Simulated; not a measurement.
# C2H5BOSi: comparison of dispersion corrections

Aim: a comparison of dispersion corrections, for C2H5BOSi, run from a script. SMILES: O=C1B[SiH2]C1.

Program: the Python package of the program. The levels of theory stand in the script. These are calculated values, not measurements.

### Step 1. Starting point

Bond lengths: O1–C2 1.172 Å, C2–B3 1.599 Å, B3–Si4 1.952 Å, C2–C5 1.523 Å, Si4–C5 1.838 Å, B3–H6 1.192 Å, Si4–H7 1.425 Å, Si4–H8 1.473 Å, C5–H9 1.064 Å, C5–H10 1.114 Å. Angles (14 of 18 angles, heavy atoms first): O1–C2–B3 131.1°, O1–C2–C5 136.2°, B3–C2–C5 92.7°, C2–B3–Si4 93.4°, B3–Si4–C5 73.1°, C2–C5–Si4 100.7°, C2–B3–H6 135.0°, Si4–B3–H6 131.4°, B3–Si4–H7 115.4°, B3–Si4–H8 111.2°, C5–Si4–H7 114.7°, C5–Si4–H8 110.3°, C2–C5–H9 109.0°, C2–C5–H10 108.6°.

The script holds or builds the structure itself.

### Step 2. The script

Input file disp_c2h5bosi.py:

```python
'''Size of D3 and D4 in C2H5BOSi.'''

import logging
import sys

import dft as az

logging.basicConfig(stream=sys.stdout, format='%(levelname)s:%(name)s:%(message)s')
log = logging.getLogger('run')
log.setLevel(logging.INFO)

GEOMETRY = '''
O    -1.82260    0.81420    1.47580
C    -0.95460    0.40030    0.80500
B     0.18780   -0.67530    1.11080
Si    1.00810   -0.47590   -0.64890
C    -0.46840    0.61820   -0.62150
H     0.51600   -1.30640    2.06710
H     2.25650    0.21020   -0.66770
H     0.75420   -1.65700   -1.49100
H    -1.24170    0.33980   -1.29690
H    -0.15220    1.68070   -0.72970
'''

geometry = az.Crystal.molecule()
for line in GEOMETRY.strip().splitlines():
    symbol, *xyz = line.split()
    geometry = geometry.atom(symbol, [float(v) for v in xyz])

calculation = geometry.calculation().basis(gaussian='def2-SVP')
for name in ['blyp', 'revpbe']:
    for correction in ('d3bj', 'd4'):
        data = calculation.functional(name, dispersion=correction).run(threads=1).report
        log.info(f'{name:8s} {correction:5s} total {data["free_energy_ev"]:.5f} eV, of which dispersion {1000 * data["dispersion"]["energy"]["ev"]:.2f} meV')
```

### Step 3. Running it

Launch:

```sh
> python disp_c2h5bosi.py
```

Output:

```text
INFO:run:blyp     d3bj  total -12745.50896 eV, of which dispersion -495.00 meV
INFO:run:blyp     d4    total -12745.50528 eV, of which dispersion -491.32 meV
INFO:run:revpbe   d3bj  total -12744.59208 eV, of which dispersion -565.20 meV
INFO:run:revpbe   d4    total -12744.71367 eV, of which dispersion -686.79 meV
```

Run time: 12 s. Hardware: 1 thread of Arm Neoverse V1, shared host; peak memory 0.19 GiB.

### Step 4. The runs side by side

The 4 runs, in the order started:

| run | functional | dispersion | energy (eV) | SCF cycles | CPU time (s) |
| --- | --- | --- | --- | --- | --- |
| 1 | blyp | d3bj | -12745.5090 | 23 | 3 |
| 2 | blyp | d4 | -12745.5053 | 23 | 3 |
| 3 | revpbe | d3bj | -12744.5921 | 23 | 3 |
| 4 | revpbe | d4 | -12744.7137 | 23 | 3 |

Totals under unlike functionals or potentials can't be compared directly.

### Step 5. What came out

```
         quantity                   value
dispersion energy  -686.79 to -491.32 meV
    runs compared                       4
```

**Reading.** The dispersion term depends on the functional it is damped for, so it isn't a property of the molecule alone. All 4 runs converged. The geometry is a force-field or estimated start, not a minimum of this method, and the basis set is short of its limit. D4 holds the three-body term, and d3bj doesn't.
